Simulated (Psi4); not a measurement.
# UMP3/def2-SVPD run of GaHClO (SMILES [O][GaH][Cl])

What is the vertical doublet–quartet gap of GaHClO at UMP3/def2-SVPD? 

The calculation is run with Psi4 1.11.

**1. The structure to begin with**

The species is GaHClO (4 atoms), meant as a doublet with charge 0. SMILES: `[O][GaH][Cl]`. The shape is that of a PBE0-D4/def2-TZVP optimisation.

Bond lengths: O1–Ga2 1.796 Å, Ga2–Cl3 2.128 Å, Ga2–H4 1.543 Å. Angles: O1–Ga2–Cl3 112.7°, O1–Ga2–H4 122.7°, Cl3–Ga2–H4 124.6°.

**2. The energy at UMP3/def2-SVPD**

run.py reads:

```python
import psi4

psi4.set_memory(2200000000)
psi4.set_num_threads(1)
psi4.set_output_file('psi4.out', False)

mol = psi4.geometry("""
0 2
O     -3.28774551    -0.22242076    -0.40099988
Ga     0.05839254     0.27268748    -0.11565124
Cl     1.98553524    -2.94287049     1.33943788
H      1.34869754     2.77884227    -0.86114819
units au
symmetry c1
""")

options = {'basis': 'def2-SVPD', 'reference': 'uhf', 'puream': True, 'e_convergence': 1e-09, 'd_convergence': 1e-08, 'scf_type': 'pk', 'num_frozen_docc': 15, 'maxiter': 100, 'mp_type': 'conv'}
psi4.set_options(options)

e, wfn = psi4.energy("mp3", molecule=mol, return_wfn=True)
print(f'mp3 energy: {e:.10f} Eh')
for k, v in sorted(psi4.core.scalar_variables().items()):
    print(f'{k:45s} {v:18.10f}')
```

On the command line:

```console
$ python run.py
```

psi4.out:

```text
Psi4 1.11 release

   => Loading Basis Set <=

    Name: DEF2-SVPD
    Role: ORBITAL
    Keyword: BASIS

         ---------------------------------------------------------
                                   SCF
                              UHF Reference
                        1 Threads,   2098 MiB Core
         ---------------------------------------------------------

  ==> Geometry <==

    Molecular point group: c1
    Full point group: C1

    Geometry (in Bohr), charge = 0, multiplicity = 2:

       Center              X                  Y                   Z               Mass
    ------------   -----------------  -----------------  -----------------  -----------------
         O           -3.471609795612     0.479586415784    -0.662258546373    15.994914619570
         GA          -0.125471745612     0.974694655784    -0.376909906373    68.925573500000
         CL           1.801670954388    -2.240863314216     1.078179213627    34.968852682000
         H            1.164833254388     3.480849445784    -1.122406856373     1.007825032230

  Running in c1 symmetry.

  Rotational constants: A =      0.53708  B =      0.11750  C =      0.09641 [cm^-1]
  Rotational constants: A =  16101.19618  B =   3522.54846  C =   2890.23555 [MHz]
  Nuclear repulsion =  240.936455086215517

  Charge       = 0
  Multiplicity = 2
  Electrons    = 57
  Nalpha       = 29
  Nbeta        = 28

  ==> Algorithm <==

  SCF Algorithm Type is PK.
  DIIS enabled.
  MOM disabled.
  Fractional occupation disabled.
  Guess Type is SAD.
  Energy threshold   = 1.00e-09
  Density threshold  = 1.00e-08
  Integral threshold = 1.00e-12

  ==> Primary Basis <==

  Basis Set: DEF2-SVPD
    Blend: DEF2-SVPD
    Number of shells: 38
    Number of basis functions: 96
    Number of Cartesian functions: 104
    Spherical Harmonics?: true
    Max angular momentum: 2

  ==> Integral Setup <==

  Using in-core PK algorithm.
   Calculation information:
      Number of atoms:                   4
      Number of AO shells:              38
      Number of primitives:             74
      Number of atomic orbitals:       104
      Number of basis functions:        96

      Integral cutoff                 1.00e-12
      Number of threads:                 1

  Performing in-core PK
  Using 21682992 doubles for integral storage.
  We computed 255257 shell quartets total.
  Whereas there are 274911 unique shell quartets.

  ==> DiskJK: Disk-Based J/K Matrices <==

    J tasked:                  Yes
    K tasked:                  Yes
    wK tasked:                  No
    Memory [MiB]:             1573
    Schwarz Cutoff:          1E-12

  Minimum eigenvalue in the overlap matrix is 9.7565435112E-04.
  Reciprocal condition number of the overlap matrix is 1.6618016950E-04.
    Using symmetric orthogonalization.

  ==> Pre-Iterations <==

  SCF Guess: Superposition of Atomic Densities via on-the-fly atomic UHF (no occupation information).

   -------------------------
    Irrep   Nso     Nmo
   -------------------------
     A         96      96
   -------------------------
    Total      96      96
   -------------------------

  ==> Iterations <==

                        Total Energy        Delta E     RMS |[F,P]|

   @UHF iter SAD: -2453.02478133900604   -2.45302e+03   0.00000e+00
   @UHF iter   1: -2456.05652379078447   -3.03174e+00   2.44247e-02 ADIIS/DIIS
   @UHF iter   2: -2455.98253413849397    7.39897e-02   2.96006e-02 ADIIS/DIIS
   @UHF iter   3: -2457.68654620199459   -1.70401e+00   1.84670e-03 ADIIS/DIIS
   @UHF iter   4: -2457.74218665996841   -5.56405e-02   9.00570e-04 ADIIS/DIIS
   @UHF iter   5: -2457.75816829785799   -1.59816e-02   5.54115e-04 ADIIS/DIIS
   @UHF iter   6: -2457.76513967974643   -6.97138e-03   3.55253e-04 ADIIS/DIIS
   @UHF iter   7: -2457.76819483504823   -3.05516e-03   3.14154e-04 ADIIS/DIIS
   @UHF iter   8: -2457.77152661093260   -3.33178e-03   2.67119e-04 ADIIS/DIIS
   @UHF iter   9: -2457.77651612218096   -4.98951e-03   2.13181e-04 ADIIS/DIIS
   @UHF iter  10: -2457.78034215994649   -3.82604e-03   1.31377e-04 ADIIS/DIIS
   @UHF iter  11: -2457.78205704705306   -1.71489e-03   1.38046e-04 ADIIS/DIIS
   @UHF iter  12: -2457.78211441935946   -5.73723e-05   6.88105e-05 DIIS
   @UHF iter  13: -2457.78221471636652   -1.00297e-04   5.44400e-05 DIIS
   @UHF iter  14: -2457.78223463807035   -1.99217e-05   1.60476e-05 DIIS
   @UHF iter  15: -2457.78223687809168   -2.24002e-06   3.76493e-06 DIIS
   @UHF iter  16: -2457.78223705507662   -1.76985e-07   1.27892e-06 DIIS
   @UHF iter  17: -2457.78223707633015   -2.12535e-08   6.83804e-07 DIIS
   @UHF iter  18: -2457.78223708215000   -5.81986e-09   3.64929e-07 DIIS
   @UHF iter  19: -2457.78223708377118   -1.62117e-09   1.09003e-07 DIIS
   @UHF iter  20: -2457.78223708405358   -2.82398e-10   5.43643e-08 DIIS
   @UHF iter  21: -2457.78223708414362   -9.00400e-11   4.26879e-08 DIIS
   @UHF iter  22: -2457.78223708421729   -7.36691e-11   4.00202e-08 DIIS
   @UHF iter  23: -2457.78223708431506   -9.77707e-11   3.81365e-08 DIIS
   @UHF iter  24: -2457.78223708458927   -2.74213e-10   3.35988e-08 DIIS
   @UHF iter  25: -2457.78223708501218   -4.22915e-10   2.46385e-08 DIIS
   @UHF iter  26: -2457.78223708535006   -3.37877e-10   1.14666e-08 DIIS
   @UHF iter  27: -2457.78223708539144   -4.13820e-11   4.56875e-09 DIIS
  Energy and wave function converged.

  ==> Post-Iterations <==

   @Spin Contamination Metric:   9.592957440E-03
   @S^2 Expected:                7.500000000E-01
   @S^2 Observed:                7.595929574E-01
   @S   Expected:                5.000000000E-01
   @S   Observed:                5.000000000E-01

    Orbital Energies [Eh]
    ---------------------

    Alpha Occupied:

       1A   -378.849846     2A   -104.803669     3A    -48.216766
       4A    -42.559378     5A    -42.556356     6A    -42.555298
       7A    -20.621089     8A    -10.564976     9A     -8.039567
      10A     -8.037233    11A     -8.037054    12A     -6.459156
      13A     -4.557830    14A     -4.553899    15A     -4.551291
      16A     -1.345811    17A     -1.272553    18A     -1.267744
      19A     -1.263985    20A     -1.263859    21A     -1.237155
      22A     -1.081816    23A     -0.649378    24A     -0.639978
      25A     -0.551923    26A     -0.547317    27A     -0.501914
      28A     -0.477567    29A     -0.466366

    Alpha Virtual:

      30A      0.046594    31A      0.048775    32A      0.084667
      33A      0.094281    34A      0.122929    35A      0.139600
      36A      0.147849    37A      0.155455    38A      0.158792
      39A      0.170887    40A      0.193329    41A      0.207862
      42A      0.216027    43A      0.251504    44A      0.268452
      45A      0.274390    46A      0.283415    47A      0.325237
      48A      0.341703    49A      0.363891    50A      0.369873
      51A      0.383702    52A      0.398253    53A      0.417533
      54A      0.435556    55A      0.465082    56A      0.478655
      57A      0.516266    58A      0.585868    59A      0.616919
      60A      0.646162    61A      0.647692    62A      0.652602
      63A      0.757197    64A      0.759713    65A      0.792731
      66A      0.825776    67A      0.854930    68A      0.855967
      69A      0.932549    70A      1.023142    71A      1.128566
      72A      1.233356    73A      1.237407    74A      1.257782
      75A      1.278159    76A      1.311914    77A      1.372007
      78A      1.389903    79A      1.453711    80A      1.556998
      81A      1.675295    82A      1.689802    83A      1.934585
      84A      1.959380    85A      2.041826    86A      2.185733
      87A      2.429943    88A      2.446007    89A      2.476693
      90A      2.577169    91A      2.792478    92A      3.104617
      93A      3.108827    94A      3.148540    95A      3.178098
      96A      3.464223

    Beta Occupied:

       1A   -378.850077     2A   -104.803537     3A    -48.216540
       4A    -42.559361     5A    -42.555964     6A    -42.555007
       7A    -20.579433     8A    -10.564836     9A     -8.039090
      10A     -8.037188    11A     -8.036909    12A     -6.459105
      13A     -4.557912    14A     -4.553313    15A     -4.550898
      16A     -1.283310    17A     -1.271426    18A     -1.267853
      19A     -1.263806    20A     -1.260649    21A     -1.133889
      22A     -1.078451    23A     -0.622336    24A     -0.518337
      25A     -0.507756    26A     -0.501323    27A     -0.473129
      28A     -0.461459

    Beta Virtual:

      29A      0.047026    30A      0.047530    31A      0.051204
      32A      0.088296    33A      0.114414    34A      0.122973
      35A      0.141336    36A      0.148267    37A      0.156057
      38A      0.163082    39A      0.170920    40A      0.207308
      41A      0.210326    42A      0.220427    43A      0.260026
      44A      0.276231    45A      0.279292    46A      0.291352
      47A      0.341788    48A      0.353773    49A      0.363962
      50A      0.380231    51A      0.384315    52A      0.397960
      53A      0.419519    54A      0.443754    55A      0.471841
      56A      0.478047    57A      0.522295    58A      0.597767
      59A      0.625502    60A      0.646267    61A      0.656029
      62A      0.661567    63A      0.761992    64A      0.763444
      65A      0.798732    66A      0.832541    67A      0.855484
      68A      0.865343    69A      0.939518    70A      1.024386
      71A      1.135881    72A      1.233607    73A      1.238347
      74A      1.258572    75A      1.311966    76A      1.318037
      77A      1.389197    78A      1.397805    79A      1.479651
      80A      1.636356    81A      1.702792    82A      1.713698
      83A      1.935079    84A      1.984538    85A      2.043973
      86A      2.188089    87A      2.428465    88A      2.453593
      89A      2.476140    90A      2.580418    91A      2.794383
      92A      3.200849    93A      3.218382    94A      3.224669
      95A      3.257636    96A      3.505367

    Final Occupation by Irrep:
              A
    DOCC [    28 ]
    SOCC [     1 ]
    NA   [    29 ]
    NB   [    28 ]

  @UHF Final Energy: -2457.78223708539144

   => Energetics <=

    Nuclear Repulsion Energy =            240.9364550862155170
    One-Electron Energy =               -3903.3437156280888303
    Two-Electron Energy =                1204.6250234564815855
    Total Energy =                      -2457.7822370853918983

  UHF NO Occupations:
  HONO-2 :   27  A 1.9984426
  HONO-1 :   28  A 1.9979474
  HONO-0 :   29  A 1.0000000
  LUNO+0 :   30  A 0.0020526
  LUNO+1 :   31  A 0.0015574
  LUNO+2 :   32  A 0.0010613
  LUNO+3 :   33  A 0.0001227

Computation Completed

Properties will be evaluated at   0.000000,   0.000000,   0.000000 [a0]

Properties computed using the SCF density matrix

 Multipole Moments:

 ------------------------------------------------------------------------------------
     Multipole            Electronic (a.u.)      Nuclear  (a.u.)        Total (a.u.)
 ------------------------------------------------------------------------------------

 L = 1.  Multiply by 2.5417464519 to convert [e a0] to [Debye]
 Dipole X            :          0.3596744            0.1307370            0.4904114
 Dipole Y            :          1.2978430           -0.5616012            0.7362418
 Dipole Z            :         -0.4267519            0.2243643           -0.2023876
 Magnitude           :                                                    0.9074779

 ------------------------------------------------------------------------------------

	total time  =          4 seconds =       0.07 minutes
 MINTS: Wrapper to libmints.

   Calculation information:
      Number of threads:                 1
      Number of atoms:                   4
      Number of AO shells:              38
      Number of SO shells:              38
      Number of primitives:             74
      Number of atomic orbitals:       104
      Number of basis functions:        96

      Number of irreps:                  1
      Integral cutoff                 1.00e-12
      Number of functions per irrep: [  96 ]

 OEINTS: Overlap, kinetic, potential, dipole, and quadrupole integrals
         stored in file 35.

      Computing two-electron integrals...done
      Computed 9993681 non-zero two-electron integrals.
        Stored in file 33.

  Module OCC Options:
  ----------------------------------------------------------------------------
  ACTIVE                        => (empty)
  BASIS_RELATIVISTIC            => (empty)
  BENCH                         => (empty)
  CACHELEVEL                    => (empty)
  CCL_ENERGY                    => (empty)
  CC_MAXITER                    => (empty)
  CC_TYPE                       => (empty)
  CEPA_OS_SCALE                 => (empty)
  CEPA_SOS_SCALE                => (empty)
  CEPA_SS_SCALE                 => (empty)
  CEPA_TYPE                     => (empty)
  CI_TYPE                       => (empty)
  CUBEPROP_BASIS_FUNCTIONS      => (empty)
  CUBEPROP_FILEPATH             => (empty)
  CUBEPROP_ISOCONTOUR_THRESHOLD => (empty)
  CUBEPROP_ORBITALS             => (empty)
  CUBEPROP_TASKS                => (empty)
  CUBIC_BASIS_TOLERANCE         => (empty)
  CUBIC_BLOCK_MAX_POINTS        => (empty)
  CUBIC_GRID_OVERAGE            => (empty)
  CUBIC_GRID_SPACING            => (empty)
  CUTOFF                        => (empty)
  DDX                           => (empty)
  DEBUG                         => (empty)
  DERTYPE                       => (empty)
  DF_BASIS_CC                   => (empty)
  DIE_IF_NOT_CONVERGED          => (empty)
  DIIS_MAX_VECS                 => (empty)
  DIIS_MIN_VECS                 => (empty)
  DKH_ORDER                     => (empty)
  DOCC                          => (empty)
  DO_DIIS                       => (empty)
  DO_LEVEL_SHIFT                => (empty)
  DO_SCS                        => (empty)
  DO_SOS                        => (empty)
  E3_SCALE                      => (empty)
  EA_POLES                      => (empty)
  EKT_EA                        => (empty)
  EKT_IP                        => (empty)
  EP_EA_POLES                   => (empty)
  EP_IP_POLES                   => (empty)
  EP_MAXITER                    => (empty)
  EXTERNAL_POTENTIAL_SYMMETRY   => (empty)
  E_CONVERGENCE                 => 1e-09           !
  FREEZE_CORE                   => (empty)
  FREEZE_CORE_POLICY            => (empty)
  FROZEN_DOCC                   => (empty)
  FROZEN_UOCC                   => (empty)
  INTEGRAL_PACKAGE              => (empty)
  IP_POLES                      => (empty)
  LEVEL_SHIFT                   => (empty)
  LITERAL_CFOUR                 => (empty)
  LS_THC_BASIS_TOLERANCE        => (empty)
  LS_THC_DF                     => (empty)
  LS_THC_PRUNING_SCHEME         => (empty)
  LS_THC_RADIAL_POINTS          => (empty)
  LS_THC_SPHERICAL_POINTS       => (empty)
  LS_THC_S_EPSILON              => (empty)
  LS_THC_WEIGHTS_TOLERANCE      => (empty)
  MAT_NUM_COLUMN_PRINT          => (empty)
  MAX_MOGRAD_CONVERGENCE        => (empty)
  MAX_RADIAL_MOMENT             => (empty)
  MBIS_D_CONVERGENCE            => (empty)
  MBIS_MAXITER                  => (empty)
  MBIS_PRUNING_SCHEME           => (empty)
  MBIS_RADIAL_POINTS            => (empty)
  MBIS_SPHERICAL_POINTS         => (empty)
  MOGRAD_DAMPING                => (empty)
  MOLDEN_WITH_VIRTUAL           => (empty)
  MO_MAXITER                    => (empty)
  MO_READ                       => (empty)
  MO_STEP_MAX                   => (empty)
  MO_WRITE                      => (empty)
  MP2_OS_SCALE                  => (empty)
  MP2_SOS_SCALE                 => (empty)
  MP2_SOS_SCALE2                => (empty)
  MP2_SS_SCALE                  => (empty)
  MP2_TYPE                      => (empty)
  MP_TYPE                       => CONV            !
  NAT_ORBS                      => (empty)
  NUM_FROZEN_DOCC               => 15              !
  NUM_FROZEN_UOCC               => (empty)
  NUM_GPUS                      => (empty)
  OCC_ORBS_PRINT                => (empty)
  OEPROP                        => (empty)
  OPT_METHOD                    => (empty)
  ORBITAL_OPTIMIZER_PACKAGE     => (empty)
  ORB_OPT                       => FALSE           !
  ORB_RESP_SOLVER               => (empty)
  ORTH_TYPE                     => (empty)
  OS_SCALE                      => (empty)
  PARENT_SYMMETRY               => (empty)
  PCG_BETA_TYPE                 => (empty)
  PCG_CONVERGENCE               => (empty)
  PCG_MAXITER                   => (empty)
  PCM                           => (empty)
  PE                            => (empty)
  PRINT                         => (empty)
  PRINT_NOONS                   => (empty)
  PROPERTIES                    => (empty)
  PROPERTIES_ORIGIN             => (empty)
  PUREAM                        => TRUE            !
  QC_MODULE                     => (empty)
  RAS1                          => (empty)
  RAS2                          => (empty)
  RAS3                          => (empty)
  RAS4                          => (empty)
  RELATIVISTIC                  => (empty)
  RELAXED                       => (empty)
  REMP_A                        => (empty)
  RESTRICTED_DOCC               => (empty)
  RESTRICTED_UOCC               => (empty)
  RMS_MOGRAD_CONVERGENCE        => (empty)
  R_CONVERGENCE                 => (empty)
  SCF_TYPE                      => PK              !
  SCREENING                     => (empty)
  SCS_TYPE                      => (empty)
  SOCC                          => (empty)
  SOS_TYPE                      => (empty)
  SPIN_SCALE_TYPE               => NONE            !
  SS_SCALE                      => (empty)
  SYMMETRIZE                    => (empty)
  TPDM_ABCD_TYPE                => (empty)
  WFN                           => (empty)
  WFN_TYPE                      => OMP3            !
  WRITER_FILE_LABEL             => (empty)
  ZORA_BASIS_TOLERANCE          => (empty)
  ZORA_NR_DEBUG                 => (empty)
  ZORA_PRUNING_SCHEME           => (empty)
  ZORA_RADIAL_POINTS            => (empty)
  ZORA_SPHERICAL_POINTS         => (empty)

 ==============================================================================
 ==============================================================================
 ==============================================================================

                             MP3

 ==============================================================================
 ==============================================================================
 ==============================================================================

	MO spaces per irreps...

	IRREP   FC   AOCC  BOCC  AVIR    BVIR  FV
	==========================================
	   A    15    14    13    67     68     0
	==========================================

	Computing MP2 energy using SCF MOs (Canonical MP2)...
	==============================================================================
	Nuclear Repulsion Energy (a.u.)    :   240.93645508621552
	SCF Energy (a.u.)                  : -2457.78223708539144
	REF Energy (a.u.)                  : -2457.78223708539144
	Alpha-Alpha Contribution (a.u.)    :    -0.07907202194091
	Alpha-Beta Contribution (a.u.)     :    -0.35838511281779
	Beta-Beta Contribution (a.u.)      :    -0.06603928137229
	Scaled_SS Correlation Energy (a.u.):    -0.04837043443773
	Scaled_OS Correlation Energy (a.u.):    -0.43006213538134
	SCS-MP2 Total Energy (a.u.)        : -2458.26066965521068
	SOS-MP2 Total Energy (a.u.)        : -2458.24813773205460
	SCSN-MP2 Total Energy (a.u.)       : -2458.03763297922251
	SCS-MP2-VDW Total Energy (a.u.)    : -2458.31352568145485
	SOS-PI-MP2 Total Energy (a.u.)     : -2458.28397624333638
	MP2 Correlation Energy (a.u.)      :    -0.50349641613099
	MP2 Total Energy (a.u.)            : -2458.28573350152237
	==============================================================================

	Computing MP3 energy using SCF MOs (Canonical MP3)...
	==============================================================================
	Nuclear Repulsion Energy (a.u.)    :   240.93645508621552
	SCF Energy (a.u.)                  : -2457.78223708539144
	REF Energy (a.u.)                  : -2457.78223708539144
	Alpha-Alpha Contribution (a.u.)    :    -0.07267704152511
	Alpha-Beta Contribution (a.u.)     :    -0.37585004916472
	Beta-Beta Contribution (a.u.)      :    -0.06000393870575
	MP2.5 Correlation Energy (a.u.)    :    -0.50601372276333
	MP2.5 Total Energy (a.u.)          : -2458.28825080815477
	SCS-MP3 Total Energy (a.u.)        : -2458.26192830852688
	3rd Order Energy (a.u.)            :    -0.00503461326480
	MP3 Correlation Energy (a.u.)      :    -0.50853102939558
	MP3 Total Energy (a.u.)            : -2458.29076811478717
	==============================================================================

	total time  =         18 seconds =       0.30 minutes
```

It took 25 s on 1 thread of AMD EPYC 7R43 (Zen 3), shared host; peak memory 0.69 GiB.

(Part 1 of 2 ends here.)
